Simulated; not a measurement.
# SiIrRu3: one candidate of a structure search, part 2 of 3

Aim: relax a trial structure of SiIrRu3 and see where it ends.

DFT PBE, scalar-relativistic, plane waves, PAW. The steps go on from the part before.

## Step 3: Rough relaxation on the coarse mesh

input.yaml reads:

```yaml
crystal:
  lattice:
    - [3.27834294, 0.0, 0.0]
    - [-1.63917147, 2.83912827, 0.0]
    - [0.0, 0.0, 4.83790117]
  atoms:
    - { symbol: Si, position: [0.0, 0.0, 0.5] }
    - { symbol: Ru, position: [0.5, 0.0, 0.5] }
    - { symbol: Ru, position: [0.0, 0.5, 0.5] }
    - { symbol: Ru, position: [0.5, 0.5, 0.5] }
    - { symbol: Ir, position: [0.0, 0.0, 0.0] }
basis:
  ecutwfc: 420
kpoints:
  mp_grid: { grid: [6, 6, 4] }
hamiltonian:
  xc: pbe
scf:
  occupations: { method: gaussian, width: 0.1 }
  lower_state_search: "off"
output:
  forces: true
  stress: true
  eigenvalues: true
relax:
  adjacent_minimum: "off"
  f_tol: 0.04
  max_steps: 70
  cell: { stress_tol: 0.4 }
```

Command:

```sh
dft run input.yaml --threads 1 --pin off --max-ram 2560MiB --backend cpu --events-out ev --progress --plain --runs-dir out
```

What it wrote:

```text
Warning: RAYON_NUM_THREADS=1 ignored (pool sized by the plan → 1); use --threads N
Engine: dft, x86_64-unknown-linux-gnu
Pseudopotentials: kind: paw
Pseudopotential: Si, paw, valence charge 4, recommended cutoff 420 eV (normal), Si.paw
Pseudopotential: Ru, paw, valence charge 16, recommended cutoff 420 eV (normal), Ru.paw
Pseudopotential: Ir, paw, valence charge 17, recommended cutoff 420 eV (normal), Ir.paw
Functional definition: PBE
  parameter kappa = 0.804
  parameter beta = 0.06672455060314922
  exchange = pbe_x(kappa = kappa, mu = beta*pi^2/3)
  correlation = pbe_c(beta = beta)
Crystal: 5 atoms, lattice volume = 45.029 Å³
Basis set: ecut = 420 eV, 917 PW (Γ), exchange–correlation on 48×48×72 points (8 copies of the dense FFT grid, shifted against one another)
Bands: 42, of which v1, the nominal top of the filled ones, is band 35 counted from 1 (34 counted from 0)
Symmetry: 24 space group operations
Space group: P6/mmm (ITA 191), of the structure as read, at distance tolerance 3.6e-5 Å
k-points: 21 of 144
Non-local potential: Si, projectors of the file, l = 0: 2, l = 1: 2, l = 2: 2
Non-local potential: Ru, projectors of the file, l = 0: 3, l = 1: 2, l = 2: 2, l = 3: 1
Non-local potential: Ir, projectors of the file, l = 0: 3, l = 1: 2, l = 2: 2, l = 3: 1
PAW form: soft (Blöchl's): semilocal exchange-correlation on the pseudo side does not see the compensation charge
PAW one-centre angular grid: Si, 110 points (default); XC on 64 Gauss nodes
PAW one-centre angular grid: Ru, 590 points (default); XC on 64 Gauss nodes
PAW one-centre angular grid: Ir, 590 points (default); XC on 64 Gauss nodes
Initial density: superposition of atomic densities (neutral atoms: chi_scale 0, normalization atom), corrected by the library's trained network
Initial wavefunctions: pseudopotential atomic-orbital guess
Functional: x = pbe(κ = 0.804, μ = 0.2195149727645171), c = pbe(β = 0.06672455060314922)
SCF iter   1: F=—  HF=-30066.149596 eV  |F-HF|=—  |Δ(HF+E_count)|=         —  Δρ=1.88e-1  dr2=9.76e0  ethr=1.77e-3  ⟨swp⟩=9.3  Hψ=4900  notcnv=0  defer=7
preconditioner: auto → Kerker (q_TF=auto, 2.929 Å⁻¹)  [metal: Δε(μ)=0.017 eV  Ē_g=13.397 eV  σ=0.100 eV  W_gap=0.10  n_scr=22 (ndim 8)  ℏωp=33.7 eV  f_vac=0.004  D(μ)=2.65/eV (n_scr^D=22)]
SCF iter   2: F=—  HF=-30064.594422 eV  |F-HF|=—  |Δ(HF+E_count)|=    1.56e0  Δρ=9.41e-2  dr2=2.36e0  ethr=1.77e-3  ⟨swp⟩=3.0  Hψ=1959  notcnv=0  defer=45
preconditioner: auto → Resta (q_TF=auto, 2.929 Å⁻¹)  ε∞=7.4  [insulator: Δε(μ)=0.132 eV  Ē_g=13.285 eV  σ=0.100 eV  W_gap=0.62  n_scr=22 (ndim 8)  ℏωp=33.7 eV  f_vac=0.000  D(μ)=1.61/eV (n_scr^D=8)  ε∞_Penn≈7.4]
SCF iter   3: F=—  HF=-30063.919261 eV  |F-HF|=—  |Δ(HF+E_count)|=   6.75e-1  Δρ=2.30e-2  dr2=3.18e-1  ethr=1.77e-3  ⟨swp⟩=3.0  Hψ=1756  notcnv=0  defer=45
SCF iter   4: F=—  HF=-30063.906481 eV  |F-HF|=—  |Δ(HF+E_count)|=   1.28e-2  Δρ=6.14e-3  dr2=9.33e-3  ethr=4.61e-4  ⟨swp⟩=1.2  Hψ=1067  notcnv=0  defer=45
SCF iter   5: F=—  HF=-30063.906259 eV  |F-HF|=—  |Δ(HF+E_count)|=   2.22e-4  Δρ=2.01e-3  dr2=1.17e-3  ethr=1.35e-5  ⟨swp⟩=2.0  Hψ=1127  notcnv=0  defer=45
SCF iter   6: F=—  HF=-30063.906236 eV  |F-HF|=—  |Δ(HF+E_count)|=   2.25e-5  Δρ=3.54e-4  dr2=4.69e-5  ethr=1.69e-6  ⟨swp⟩=2.2  Hψ=1315  notcnv=0  defer=45
SCF iter   7: F=—  HF=-30063.906229 eV  |F-HF|=—  |Δ(HF+E_count)|=   7.61e-6  Δρ=9.95e-5  dr2=7.08e-6  ethr=6.80e-8  ⟨swp⟩=2.0  Hψ=1267  notcnv=0  defer=45
SCF iter   8: F=—  HF=-30063.906228 eV  |F-HF|=—  |Δ(HF+E_count)|=   3.08e-7  Δρ=1.77e-5  dr2=1.99e-7  ethr=1.03e-8  ⟨swp⟩=2.0  Hψ=1038  notcnv=0  defer=45
SCF iter   9: F=-30063.906228 eV  HF=-30063.906228 eV  |F-HF|=1.68e-8  |Δ(HF+E_count)|=   4.94e-9  Δρ=4.94e-6  dr2=1.95e-8  ethr=1.45e-10  ⟨swp⟩=15.2  Hψ=4694  notcnv=0
SCF 1 converged in 9 iterations: F = -30063.906228 eV  dr2 = 1.95e-8
relax step   1: F+E_penalty+E_count = -30063.90622846 eV  Δ(F+E_penalty+E_count) = +0.000e0 eV  max|allowed force component| = 1.194e-29 eV/Å  Δτ_max = 0.0000 Å  P = +1135.804 GPa  Ω = 45.029 Å³  (9 SCF iters, dr2 threshold 1.00e-7 eV, accepted)
Crystal: 5 atoms, lattice volume = 49.583 Å³
Basis set: ecut = 420 eV, 941 PW (Γ), exchange–correlation on 48×48×72 points (8 copies of the dense FFT grid, shifted against one another)
Initial density: handed on by an earlier stage of this run
Initial wavefunctions: those handed on with the density
SCF iter   1: F=—  HF=-30104.394563 eV  |F-HF|=—  |Δ(HF+E_count)|=         —  Δρ=6.92e-2  dr2=5.26e0  ethr=3.10e-3  ⟨swp⟩=8.4  Hψ=4021  notcnv=0
preconditioner: auto → Kerker (q_TF=auto, 2.883 Å⁻¹)  [metal: Δε(μ)=0.036 eV  Ē_g=11.743 eV  σ=0.100 eV  W_gap=0.20  n_scr=22 (ndim 8)  ℏωp=32.1 eV  f_vac=0.000  D(μ)=1.77/eV (n_scr^D=20)]
SCF iter   2: F=—  HF=-30103.812374 eV  |F-HF|=—  |Δ(HF+E_count)|=   5.82e-1  Δρ=2.34e-2  dr2=3.21e-1  ethr=3.10e-3  ⟨swp⟩=2.7  Hψ=1232  notcnv=0  defer=38
SCF iter   3: F=—  HF=-30103.748574 eV  |F-HF|=—  |Δ(HF+E_count)|=   6.38e-2  Δρ=1.33e-2  dr2=1.13e-1  ethr=4.66e-4  ⟨swp⟩=2.0  Hψ=1189  notcnv=0  defer=39
SCF iter   4: F=—  HF=-30103.722779 eV  |F-HF|=—  |Δ(HF+E_count)|=   2.58e-2  Δρ=6.21e-3  dr2=3.56e-2  ethr=1.64e-4  ⟨swp⟩=2.0  Hψ=1023  notcnv=0  defer=39
SCF iter   5: F=—  HF=-30103.714873 eV  |F-HF|=—  |Δ(HF+E_count)|=   7.91e-3  Δρ=3.07e-3  dr2=7.05e-3  ethr=5.16e-5  ⟨swp⟩=2.3  Hψ=1255  notcnv=0  defer=39
SCF iter   6: F=—  HF=-30103.714013 eV  |F-HF|=—  |Δ(HF+E_count)|=   8.60e-4  Δρ=6.13e-4  dr2=3.55e-4  ethr=1.02e-5  ⟨swp⟩=2.0  Hψ=999  notcnv=0  defer=39
SCF iter   7: F=—  HF=-30103.713894 eV  |F-HF|=—  |Δ(HF+E_count)|=   1.20e-4  Δρ=2.58e-4  dr2=4.89e-5  ethr=5.14e-7  ⟨swp⟩=2.0  Hψ=1223  notcnv=0  defer=39
SCF iter   8: F=—  HF=-30103.713890 eV  |F-HF|=—  |Δ(HF+E_count)|=   3.94e-6  Δρ=6.57e-5  dr2=5.24e-6  ethr=7.09e-8  ⟨swp⟩=2.0  Hψ=1056  notcnv=0  defer=39
SCF iter   9: F=-30103.713889 eV  HF=-30103.713889 eV  |F-HF|=3.36e-7  |Δ(HF+E_count)|=   1.64e-7  Δρ=1.87e-5  dr2=4.00e-7  ethr=7.25e-10  ⟨swp⟩=12.6  Hψ=4581  notcnv=0
SCF 2 converged in 9 iterations: F = -30103.713889 eV  dr2 = 4.00e-7
relax step   2: F+E_penalty+E_count = -30103.71388913 eV  Δ(F+E_penalty+E_count) = -3.981e1 eV  max|allowed force component| = 2.137e-28 eV/Å  Δτ_max = 0.0000 Å  P = +796.448 GPa  Ω = 49.583 Å³  energy of the carried Pulay correction = -2.526e-2 eV  (9 SCF iters, dr2 threshold 5.00e-7 eV, accepted)
Crystal: 5 atoms, lattice volume = 54.281 Å³
Basis set: ecut = 420 eV, 1025 PW (Γ), exchange–correlation on 48×48×72 points (8 copies of the dense FFT grid, shifted against one another)
SCF iter   1: F=—  HF=-30133.556612 eV  |F-HF|=—  |Δ(HF+E_count)|=         —  Δρ=4.86e-2  dr2=2.52e0  ethr=3.10e-3  ⟨swp⟩=7.2  Hψ=3515  notcnv=0  defer=2
preconditioner: auto → Kerker (q_TF=auto, 2.840 Å⁻¹)  [metal: Δε(μ)=0.008 eV  Ē_g=10.532 eV  σ=0.100 eV  W_gap=0.04  n_scr=22 (ndim 8)  ℏωp=30.7 eV  f_vac=0.000  D(μ)=2.66/eV (n_scr^D=22)]
SCF iter   2: F=—  HF=-30133.347178 eV  |F-HF|=—  |Δ(HF+E_count)|=   2.09e-1  Δρ=2.34e-2  dr2=6.96e-1  ethr=3.10e-3  ⟨swp⟩=2.0  Hψ=1143  notcnv=0  defer=23
SCF iter   3: F=—  HF=-30133.255619 eV  |F-HF|=—  |Δ(HF+E_count)|=   9.16e-2  Δρ=5.09e-3  dr2=1.86e-2  ethr=1.01e-3  ⟨swp⟩=2.4  Hψ=1217  notcnv=0  defer=41
SCF iter   4: F=—  HF=-30133.251397 eV  |F-HF|=—  |Δ(HF+E_count)|=   4.22e-3  Δρ=1.56e-3  dr2=2.82e-3  ethr=2.69e-5  ⟨swp⟩=2.3  Hψ=1503  notcnv=0  defer=39
SCF iter   5: F=—  HF=-30133.251143 eV  |F-HF|=—  |Δ(HF+E_count)|=   2.54e-4  Δρ=5.10e-4  dr2=1.41e-4  ethr=4.08e-6  ⟨swp⟩=2.1  Hψ=1137  notcnv=0  defer=39
SCF iter   6: F=—  HF=-30133.251132 eV  |F-HF|=—  |Δ(HF+E_count)|=   1.10e-5  Δρ=1.47e-4  dr2=1.59e-5  ethr=2.05e-7  ⟨swp⟩=2.1  Hψ=1157  notcnv=0  defer=39
SCF iter   7: F=—  HF=-30133.251131 eV  |F-HF|=—  |Δ(HF+E_count)|=   6.86e-7  Δρ=4.81e-5  dr2=1.65e-6  ethr=2.30e-8  ⟨swp⟩=2.0  Hψ=1159  notcnv=0  defer=39
SCF iter   8: F=-30133.251131 eV  HF=-30133.251131 eV  |F-HF|=7.22e-8  |Δ(HF+E_count)|=   2.80e-8  Δρ=1.35e-5  dr2=1.26e-7  ethr=7.25e-10  ⟨swp⟩=12.6  Hψ=3966  notcnv=0
SCF 3 converged in 8 iterations: F = -30133.251131 eV  dr2 = 1.26e-7
relax step   3: F+E_penalty+E_count = -30133.25113132 eV  Δ(F+E_penalty+E_count) = -2.954e1 eV  max|allowed force component| = 8.873e-29 eV/Å  Δτ_max = 0.0000 Å  P = +558.661 GPa  Ω = 54.281 Å³  energy of the carried Pulay correction = -4.909e-2 eV  (8 SCF iters, dr2 threshold 5.00e-7 eV, accepted)
[... from here on, the SCF cycles and remarks between the steps are left out ...]
relax step   4: F+E_penalty+E_count = -30154.87599331 eV  Δ(F+E_penalty+E_count) = -2.162e1 eV  max|allowed force component| = 7.205e-30 eV/Å  Δτ_max = 0.0000 Å  P = +384.562 GPa  Ω = 59.091 Å³  energy of the carried Pulay correction = -7.149e-2 eV  (7 SCF iters, dr2 threshold 5.00e-7 eV, accepted)
relax step   5: F+E_penalty+E_count = -30170.56686785 eV  Δ(F+E_penalty+E_count) = -1.569e1 eV  max|allowed force component| = 2.798e-29 eV/Å  Δτ_max = 0.0000 Å  P = +255.775 GPa  Ω = 64.101 Å³  energy of the carried Pulay correction = -9.297e-2 eV  (7 SCF iters, dr2 threshold 5.00e-7 eV, accepted)
relax step   6: F+E_penalty+E_count = -30181.53109703 eV  Δ(F+E_penalty+E_count) = -1.096e1 eV  max|allowed force component| = 1.262e-29 eV/Å  Δτ_max = 0.0000 Å  P = +164.573 GPa  Ω = 67.950 Å³  energy of the carried Pulay correction = -1.093e-1 eV  (6 SCF iters, dr2 threshold 5.00e-7 eV, accepted)
relax step   7: F+E_penalty+E_count = -30188.20134277 eV  Δ(F+E_penalty+E_count) = -6.670e0 eV  max|allowed force component| = 6.889e-29 eV/Å  Δτ_max = 0.0000 Å  P = +87.511 GPa  Ω = 72.757 Å³  energy of the carried Pulay correction = -1.275e-1 eV  (6 SCF iters, dr2 threshold 5.00e-7 eV, accepted)
relax step   8: F+E_penalty+E_count = -30191.54038528 eV  Δ(F+E_penalty+E_count) = -3.339e0 eV  max|allowed force component| = 1.505e-28 eV/Å  Δτ_max = 0.0000 Å  P = +26.680 GPa  Ω = 75.790 Å³  energy of the carried Pulay correction = -1.396e-1 eV  (6 SCF iters, dr2 threshold 5.00e-7 eV, accepted)
relax step   9: F+E_penalty+E_count = -30191.95195918 eV  Δ(F+E_penalty+E_count) = -4.116e-1 eV  max|allowed force component| = 1.388e-29 eV/Å  Δτ_max = 0.0000 Å  P = +9.307 GPa  Ω = 74.258 Å³  energy of the carried Pulay correction = -1.368e-1 eV  (6 SCF iters, dr2 threshold 5.00e-7 eV, accepted)
relax step  10: F+E_penalty+E_count = -30192.00994428 eV  Δ(F+E_penalty+E_count) = -5.799e-2 eV  max|allowed force component| = 1.554e-28 eV/Å  Δτ_max = 0.0000 Å  P = -2.718 GPa  Ω = 76.850 Å³  energy of the carried Pulay correction = -1.444e-1 eV  (6 SCF iters, dr2 threshold 5.00e-7 eV, accepted)
relax step  11: F+E_penalty+E_count = -30192.01663128 eV  Δ(F+E_penalty+E_count) = -6.687e-3 eV  max|allowed force component| = 9.072e-30 eV/Å  Δτ_max = 0.0000 Å  P = -0.086 GPa  Ω = 76.315 Å³  energy of the carried Pulay correction = -1.428e-1 eV  (4 SCF iters, dr2 threshold 5.00e-7 eV, accepted)
relax step  12: F+E_penalty+E_count = -30197.40933057 eV  Δ(F+E_penalty+E_count) = -5.393e0 eV  max|allowed force component| = 1.329e-29 eV/Å  Δτ_max = 0.0000 Å  P = +66.954 GPa  Ω = 76.315 Å³  stress off target by 9.64e1 GPa  SCF on the basis re-selected at this cell (its energy is not comparable with the rows above)  (8 SCF iters)
relax step  13: F+E_penalty+E_count = -30199.97244183 eV  Δ(F+E_penalty+E_count) = -2.563e0 eV  max|allowed force component| = 1.199e-29 eV/Å  Δτ_max = 0.0000 Å  P = +35.895 GPa  Ω = 82.084 Å³  energy of the carried Pulay correction = -4.496e-3 eV  (6 SCF iters, dr2 threshold 5.00e-7 eV, accepted)
relax step  14: F+E_penalty+E_count = -30201.22602569 eV  Δ(F+E_penalty+E_count) = -1.254e0 eV  max|allowed force component| = 1.475e-28 eV/Å  Δτ_max = 0.0000 Å  P = +14.081 GPa  Ω = 88.313 Å³  energy of the carried Pulay correction = -1.176e-2 eV  (6 SCF iters, dr2 threshold 5.00e-7 eV, accepted)
relax step  15: F+E_penalty+E_count = -30201.54183416 eV  Δ(F+E_penalty+E_count) = -3.158e-1 eV  max|allowed force component| = 4.039e-29 eV/Å  Δτ_max = 0.0000 Å  P = +3.035 GPa  Ω = 92.634 Å³  energy of the carried Pulay correction = -1.646e-2 eV  (6 SCF iters, dr2 threshold 5.00e-7 eV, accepted)
relax step  16: F+E_penalty+E_count = -30201.56064182 eV  Δ(F+E_penalty+E_count) = -1.881e-2 eV  max|allowed force component| = 5.116e-30 eV/Å  Δτ_max = 0.0000 Å  P = -0.145 GPa  Ω = 94.094 Å³  energy of the carried Pulay correction = -1.797e-2 eV  (5 SCF iters, dr2 threshold 5.00e-7 eV, accepted)
relax step  17: F+E_penalty+E_count = -30201.58731981 eV  Δ(F+E_penalty+E_count) = -2.668e-2 eV  max|allowed force component| = 1.459e-29 eV/Å  Δτ_max = 0.0000 Å  P = +0.352 GPa  Ω = 94.094 Å³  stress off target by 5.29e-1 GPa  SCF on the basis re-selected at this cell (its energy is not comparable with the rows above)  (6 SCF iters)
relax step  18: F+E_penalty+E_count = -30201.58756688 eV  Δ(F+E_penalty+E_count) = -2.471e-4 eV  max|allowed force component| = 1.511e-29 eV/Å  Δτ_max = 0.0000 Å  P = +0.006 GPa  Ω = 94.272 Å³  energy of the carried Pulay correction = -6.768e-5 eV  (4 SCF iters, dr2 threshold 5.00e-7 eV, accepted)
iter 1 solved again at ethr=4.94e-7 eV; its pass at ethr=3.10e-3 eV (dr2=3.41e-4 eV) is discarded
SCF iter   1: F=—  HF=-30201.587565 eV  |F-HF|=—  |Δ(HF+E_count)|=         —  Δρ=2.02e-5  dr2=4.75e-8  ethr=4.94e-7  ⟨swp⟩=3.7  Hψ=5522  notcnv=0
eigensolver tolerance schedule: the retry pair's looser diagonalisation over-reported the residual by 7169.71 of it (diagonalisation noise at an unbounded share of the residual, at the tolerance the schedule requests for it); recorded, not acted on — ethr = c·dr2/N_el stays at c = 1.0e-1
preconditioner: auto → LDOS  [metal: Δε(μ)=0.029 eV  Ē_g=4.840 eV  σ=0.100 eV  W_gap=0.16  n_scr=26 (ndim 8)  ℏωp=23.3 eV  f_vac=0.034  D(μ)=6.47/eV (n_scr^D=70)  β→1.0]
SCF iter   2: F=—  HF=-30201.587637 eV  |F-HF|=—  |Δ(HF+E_count)|=   7.23e-5  Δρ=6.29e-6  dr2=2.48e-8  ethr=6.89e-11  ⟨swp⟩=3.5  Hψ=2348  notcnv=0
SCF iter   3: F=-30201.587637 eV  HF=-30201.587637 eV  |F-HF|=1.40e-8  |Δ(HF+E_count)|=   2.13e-8  Δρ=1.69e-6  dr2=1.08e-9  ethr=4.64e-12  ⟨swp⟩=4.8  Hψ=3973  notcnv=0
SCF 19 converged in 3 iterations: F = -30201.587637 eV  dr2 = 1.08e-9
relax step  19: F+E_penalty+E_count = -30201.58763721 eV  Δ(F+E_penalty+E_count) = -7.033e-5 eV  max|allowed force component| = 4.944e-30 eV/Å  Δτ_max = 0.0000 Å  P = +0.004 GPa  Ω = 94.272 Å³  stress off target by 7.49e-3 GPa  SCF on the basis re-selected at this cell (its energy is not comparable with the rows above)  (3 SCF iters)
basis re-selected at this cell: Δ(F+E_penalty+E_count) = -7.033e-5 eV, ΔP = -0.002 GPa vs the last step (what re-selecting the basis moved, of the pressure what is left beyond the Pulay correction that the steps carried, after the strain that the cell walked since its last selection, with what the two solves' SCF thresholds leave and, on support functions, any second-order correction that the steps lacked; it is no measure of the basis error at this ecutwfc). This SCF's stress stands 7.49e-3 GPa from its target on what of the cell is left free (relax.cell.stress_tol is 4.00e-1 GPa) and its largest allowed force component is 4.94e-30 eV/Å (relax.f_tol is 4.00e-2 eV/Å): within both
SCF converged after 3 iterations
Free energy (F): -30201.587637 eV
Harris-Foulkes:  -30201.587637 eV  (|F-HF|=1.40e-8)
Internal energy: -30201.555270 eV  (E = F + TS)
E sigma→0 (E₀):  -30201.571454 eV
Entropy (-TS):   -0.032367 eV (-6.473 meV/atom)
Fermi energy:    14.001139 eV
--- Per-component energies (eV) ---
  E_band       = -827.947476
  E_kinetic    = 2212.333655
  E_local      = -7971.273494  (includes V_loc(G=0)·N_el)
  E_nonlocal   = 1137.061310
  E_hartree    = 2878.711365
  E_xc         = -890.492534
  E_vxc        = -1058.298445  (∫ρ·V_xc dr)
  E_paw        = -20122.456403  (= ΣΔE_a)
  E_vpaw       = -905.190540  (= ΣTr[D̂ρ^β])
  E_aug_tail   = -0.000425  (compensation charges beyond the density's cutoff)
  E_ewald      = -7445.438743
  E_smearing   = -0.032367  (= −TS)
  E_closure    = -0.000000  (closes the sum)
  Σ components = -30201.587637   (vs F -30201.587637, Δ=0.00e0)
--- Forces (eV/Å), atoms counted from 1 ---
  atom   1  Si     0.00000000     0.00000000     0.00000000
  atom   2  Ru     0.00000000    -0.00000000     0.00000000
  atom   3  Ru     0.00000000     0.00000000     0.00000000
  atom   4  Ru     0.00000000     0.00000000     0.00000000
  atom   5  Ir     0.00000000     0.00000000     0.00000000
  max |Σ_I F_I| component: 1.74e-29 eV/Å
--- Stress (GPa, compression-positive) ---
        0.007493       0.000000       0.000000
        0.000000       0.007493       0.000000
        0.000000       0.000000      -0.002267
  P = ⅓ Tr σ = 0.0042 GPa (0.042 kbar)
--- Band table (eV; the first three rows and the last of 21) ---
  k-point 0: bands = ["-77.4117", "-58.8956", "-58.6746", "-58.6746", "-34.7852", "-34.1410", "-34.1410", "-29.9089", "-29.1733", "-29.1733", "-28.6952", "-28.5065", "-28.5065", "-28.3589", "-28.3589", "-28.3418", "3.1392", "7.6809", "9.0295", "9.0295", "9.8768", "9.8786", "9.8786", "10.1617", "11.4082", "12.1531", "12.1531", "12.4931", "12.4931", "13.0135", "13.3590", "13.3590", "13.4716", "13.4716", "14.2901", "14.7476", "14.7476", "14.8770", "14.8770", "17.2267", "17.4861", "17.7102"]
  k-point 1: bands = ["-77.4114", "-58.8956", "-58.6746", "-58.6746", "-34.7886", "-34.1409", "-34.1409", "-29.9089", "-29.1734", "-29.1734", "-28.6960", "-28.5070", "-28.5070", "-28.3589", "-28.3589", "-28.3418", "3.6285", "7.7075", "9.0622", "9.0622", "9.5488", "9.7834", "9.9635", "9.9635", "10.6299", "11.4066", "11.4066", "12.3785", "12.3785", "12.9894", "13.4950", "13.4950", "14.2731", "14.4864", "14.4864", "14.5718", "14.5718", "15.1909", "15.1909", "17.2268", "17.9419", "17.9806"]
  k-point 2: bands = ["-77.4111", "-58.8956", "-58.6746", "-58.6746", "-34.7919", "-34.1409", "-34.1409", "-29.9088", "-29.1735", "-29.1735", "-28.6968", "-28.5075", "-28.5075", "-28.3589", "-28.3589", "-28.3418", "4.3393", "7.7327", "8.0265", "9.0945", "9.0945", "9.6947", "10.1571", "10.1571", "10.7357", "10.7357", "11.3420", "12.3798", "12.6899", "12.6899", "13.5073", "13.5073", "14.1527", "14.1527", "14.2563", "14.7225", "14.7225", "16.2543", "16.2543", "17.2268", "17.7103", "18.4665"]
  k-point 20: bands = ["-77.4111", "-58.7861", "-58.7861", "-58.6748", "-34.7922", "-34.1411", "-34.1411", "-29.3293", "-29.3293", "-28.9301", "-28.6207", "-28.6026", "-28.6026", "-28.5873", "-28.5873", "-28.5078", "5.9175", "7.5546", "8.0831", "8.0831", "10.1962", "10.4221", "10.4221", "10.8226", "10.8226", "11.3319", "12.2104", "12.2104", "12.2529", "12.2529", "13.3020", "13.3020", "13.3712", "13.3712", "13.7421", "14.0743", "14.8806", "14.9683", "15.0504", "15.0504", "16.6797", "16.6797"]
--- Relaxed structure (16 steps of the walk, 16 accepted, 3 SCFs on fresh bases) ---
  F+E_penalty+E_count = -30201.58763721 eV   max|allowed force component| = 4.944e-30 eV/Å   (the final SCF, on the basis selected at the relaxed cell)
  cell:  # Å, volume = 94.2722 Å³
    - [4.970967159099693, -2.3662909442881306e-34, 0.0]
    - [-2.4854835795498467, 4.304983841158495, 0.0]
    - [0.0, 0.0, 4.405255381988468]
  atoms:
    - { symbol: Si, position: [-2.662266365212028e-35, 1.4288642773170074e-36, 0.49999999999999994] }
    - { symbol: Ru, position: [0.5, -1.700114906080515e-35, 0.49999999999999994] }
    - { symbol: Ru, position: [0.0, 0.5, 0.49999999999999994] }
    - { symbol: Ru, position: [0.5, 0.5, 0.49999999999999994] }
    - { symbol: Ir, position: [5.752122921969514e-35, 6.471620379296271e-36, 0.0] }
```

Run time: 56 s. Hardware: 1 thread of Intel Xeon Platinum 8488C (Sapphire Rapids), shared host; peak memory 0.48 GiB.

Step by step:

| step | energy from step 1 (eV/cell) | largest force component (eV/Å) | pressure (GPa) | volume (Å³) |
| --- | --- | --- | --- | --- |
| 1 | 0.0000 | 0.0000 | 1135.80 | 45.03 |
| 2 | -39.8077 | 0.0000 | 796.45 | 49.58 |
| 3 | -69.3449 | 0.0000 | 558.66 | 54.28 |
| 4 | -90.9698 | 0.0000 | 384.56 | 59.09 |
| 5 | -106.6606 | 0.0000 | 255.78 | 64.10 |
| 6 | -117.6249 | 0.0000 | 164.57 | 67.95 |
| 7 | -124.2951 | 0.0000 | 87.51 | 72.76 |
| 8 | -127.6342 | 0.0000 | 26.68 | 75.79 |
| 9 | -128.0457 | 0.0000 | 9.31 | 74.26 |
| 10 | -128.1037 | 0.0000 | -2.72 | 76.85 |
| 11 | -128.1104 | 0.0000 | -0.09 | 76.32 |
| 12 | -133.5031 | 0.0000 | 66.95 | 76.32 |
| 13 | -136.0662 | 0.0000 | 35.90 | 82.08 |
| 14 | -137.3198 | 0.0000 | 14.08 | 88.31 |
| 15 | -137.6356 | 0.0000 | 3.03 | 92.63 |
| 16 | -137.6544 | 0.0000 | -0.15 | 94.09 |
| 17 | -137.6811 | 0.0000 | 0.35 | 94.09 |
| 18 | -137.6813 | 0.0000 | 0.01 | 94.27 |
| 19 | -137.6814 | 0.0000 | 0.00 | 94.27 |

Step 1 is the start. Steps 12, 17, 19 each repeat the geometry before them on a plane-wave basis chosen anew, so the energy can jump there without any move.

|  | before | after | change |
| --- | --- | --- | --- |
| a (Å) | 3.278 | 4.971 | +51.6 % |
| b (Å) | 3.278 | 4.971 | +51.6 % |
| c (Å) | 4.838 | 4.405 | -8.9 % |
| volume (Å³/atom) | 9.01 | 18.85 | +109.4 % |
| shortest distance (Å) | 1.639 | 2.203 | +34.4 % |
| space group (0.01 Å) | P6/mmm | P6/mmm | same |

The run keeps the 24 symmetry operations of the start, so it could not have lowered the symmetry.

[end of part 2 of 3]
